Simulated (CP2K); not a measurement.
**GeSiH5 (SMILES [SiH2][GeH3]) at GFN2-xTB**

Aim: the energy change on altering one bond length of GeSiH5 at GFN2-xTB, from 2 runs. 

The calculation is run with CP2K 2026.2.

6 further runs of the same task are left out: 6 set aside as unsound or not needed. Runs told in other sessions of the task aren't counted.

### 1 The molecule

The species is GeSiH5 (7 atoms), meant as a doublet with charge 0. SMILES: `[SiH2][GeH3]`. The coordinates come from a PBE0-D4/def2-TZVP relaxation.

Bond lengths: Si1–Ge2 2.370 Å, Si1–H3 1.489 Å, Si1–H4 1.489 Å, Ge2–H5 1.537 Å, Ge2–H6 1.541 Å, Ge2–H7 1.537 Å. Angles: Si1–Ge2–H5 109.6°, Si1–Ge2–H6 112.0°, Si1–Ge2–H7 109.7°, Ge2–Si1–H3 113.4°, Ge2–Si1–H4 113.3°, H5–Ge2–H6 108.4°, H5–Ge2–H7 108.7°, H6–Ge2–H7 108.4°, H3–Si1–H4 109.6°.

### 2 The energy at GFN2-xTB

Contents of mol.inp:

```
&FORCE_EVAL
    METHOD QUICKSTEP
    &DFT
        MULTIPLICITY 2
        LSD T
        # Quickstep
        &QS
            METHOD XTB
            EPS_DEFAULT 1.0E-10
            &XTB
                GFN_TYPE TBLITE
                &TBLITE
                    METHOD GFN2
                &END
                CHECK_ATOMIC_CHARGES F
            &END
        &END
        &POISSON
            PERIODIC NONE
            POISSON_SOLVER ANALYTIC
        &END
        # self-consistent field
        &SCF
            SCF_GUESS ATOMIC
            EPS_SCF 1.0E-06
            MAX_SCF 150
            ADDED_MOS 8
            &DIAGONALIZATION
                ALGORITHM STANDARD
            &END
            &MIXING
                METHOD DIRECT_P_MIXING
                ALPHA 0.4
            &END
            &SMEAR ON
                METHOD FERMI_DIRAC
                ELECTRONIC_TEMPERATURE [K] 300
                FIXED_MAGNETIC_MOMENT 1.0
            &END
        &END
        &PRINT
            &MOMENTS
                PERIODIC F
                REFERENCE COM
                MAX_MOMENT 1
            &END
            &MO ON
                ENERGIES T
                OCCUPATION_NUMBERS T
                NDIGITS 6
                &EACH
                    QS_SCF 0
                &END
                ADD_LAST NUMERIC
            &END
            &HIRSHFELD OFF
            &END
        &END
    &END
    &SUBSYS
        &CELL
            ABC 13.2 13.7 12.6
            PERIODIC NONE
        &END
        &COORD
            SCALED T
            Si   0.48182197   0.41362409   0.50112302
            Ge   0.51086742   0.58430292   0.50633730
            H    0.50211742   0.36400365   0.60408333
            H    0.37866288   0.38726642   0.46286905
            H    0.49180682   0.62827372   0.39591667
            H    0.44098106   0.63599635   0.58656746
            H    0.62133712   0.60433212   0.53811508
        &END
    &END
&END

&GLOBAL
    PROJECT_NAME mol
    RUN_TYPE ENERGY
    PRINT_LEVEL MEDIUM
&END
```

Launch:

```sh
$ OMP_NUM_THREADS=1 cp2k.psmp mol.inp > mol.out
```

The log of the run, shortened:

```text
CP2K| version string:                                       CP2K version 2026.2
[...]
 GLOBAL| Method name                                                        CP2K
[...]
 GLOBAL| Run type                                                         ENERGY
[...]
                             - Atoms:                                          7
[...]
                             - Spherical basis functions:                     23
[...]
 Number of electrons:                                                          7
[...]
  *** SCF run converged in    19 steps ***
[...]
  Fermi energy:                                                -0.27376154068587
[...]
 TB_DIPOLE| Moment [Debye]          0.12807507      -1.48762547      -0.38061446
 TB_DIPOLE| Derivative [a.u.]       0.00000000       0.00000000       0.00000000
[...]
 ENERGY| Total FORCE_EVAL ( QS ) energy [hartree]             -6.144920880758891
[...]
```

Run time: 0.95 s. Hardware: 1 thread of AMD EPYC 7B13 (Zen 3), shared host; peak memory 0.19 GiB.

### 3 The distorted shape, same level

Contents of job.inp:

```
&GLOBAL
  PROJECT_NAME job
  RUN_TYPE ENERGY
  PRINT_LEVEL MEDIUM
&END GLOBAL

&FORCE_EVAL
  METHOD QUICKSTEP
  &DFT
    CHARGE 0
    MULTIPLICITY 2
    UKS T
    &QS
      METHOD XTB
      EPS_DEFAULT 1.0E-10
      &XTB
        GFN_TYPE TBLITE
        &TBLITE
          METHOD GFN2
        &END TBLITE
        CHECK_ATOMIC_CHARGES F
      &END XTB
    &END QS
    &POISSON
      PERIODIC NONE
      POISSON_SOLVER ANALYTIC
    &END POISSON
    &SCF
      SCF_GUESS ATOMIC
      EPS_SCF 1.0E-06
      MAX_SCF 150
      ADDED_MOS 8
      &DIAGONALIZATION
        ALGORITHM STANDARD
      &END DIAGONALIZATION
      &MIXING
        METHOD DIRECT_P_MIXING
        ALPHA 0.4
      &END MIXING
      &SMEAR ON
        METHOD FERMI_DIRAC
        ELECTRONIC_TEMPERATURE [K] 300
        FIXED_MAGNETIC_MOMENT 1.0
      &END SMEAR
    &END SCF
    &PRINT
      &MOMENTS
        PERIODIC F
        REFERENCE COM
        MAX_MOMENT 1
      &END MOMENTS
      &MO ON
        ENERGIES T
        OCCUPATION_NUMBERS T
        NDIGITS 6
        &EACH
          QS_SCF 0
        &END EACH
        ADD_LAST NUMERIC
      &END MO
      &HIRSHFELD OFF
      &END HIRSHFELD
    &END PRINT
  &END DFT
  &SUBSYS
    &CELL
      ABC [angstrom] 13.2 13.8 12.8
      PERIODIC NONE
    &END CELL
    &COORD
      SCALED T
      Si   0.48182197   0.41794525   0.49350270
      Ge   0.51086742   0.58738728   0.49863551
      H    0.50516227   0.36129388   0.61005980
      H    0.37866288   0.39177859   0.45584645
      H    0.49180682   0.63103946   0.38994020
      H    0.44098106   0.63870612   0.57761207
      H    0.62133712   0.60727134   0.52991676
    &END COORD
  &END SUBSYS
&END FORCE_EVAL
```

Launch:

```sh
$ OMP_NUM_THREADS=1 cp2k.psmp job.inp > job.out
```

The log of the run, shortened:

```text
CP2K| version string:                                       CP2K version 2026.2
[...]
 GLOBAL| Method name                                                        CP2K
[...]
 GLOBAL| Run type                                                         ENERGY
[...]
                             - Atoms:                                          7
[...]
                             - Spherical basis functions:                     23
[...]
 Number of electrons:                                                          7
[...]
  *** SCF run converged in    19 steps ***
[...]
  Fermi energy:                                                -0.28218115840316
[...]
 TB_DIPOLE| Moment [Debye]         -0.00427425      -1.26224466      -0.79772828
 TB_DIPOLE| Derivative [a.u.]       0.00000000       0.00000000       0.00000000
[...]
 ENERGY| Total FORCE_EVAL ( QS ) energy [hartree]             -6.133519605894152
[...]
```

Wall time 0.95 s (1 thread of AMD EPYC 7B13 (Zen 3), shared host); peak memory 0.19 GiB.

### 4 Results

Level: GFN2-xTB.

```
                                                          quantity         value
                                         first shape: total energy   -6.14492 Eh
            first shape: dipole moment (from atomic charges alone)        1.54 D
                   first shape: HOMO energy (highest over α and β)      -8.28 eV
                    first shape: LUMO energy (lowest over α and β)      -7.65 eV
                                    first shape: dispersion energy  -9.61 kJ/mol
                                     distorted shape: total energy   -6.13352 Eh
        distorted shape: dipole moment (from atomic charges alone)        1.49 D
               distorted shape: HOMO energy (highest over α and β)      -8.33 eV
                distorted shape: LUMO energy (lowest over α and β)      -7.71 eV
                                distorted shape: dispersion energy  -9.81 kJ/mol
energy change with the Si1–H3 bond stretched from 1.489 to 1.712 Å      0.310 eV
```

**Reading.** With the Si1–H3 bond stretched from 1.489 to 1.712 Å the energy rises by 0.31 eV (29.9 kJ/mol). The first shape isn't relaxed at this level, so the change isn't measured from a minimum. The dipole (first shape) comes from point charges on the atoms alone, without atomic dipoles, so it is partial. The dipole (distorted shape) comes from point charges on the atoms alone, without atomic dipoles, so it is partial.
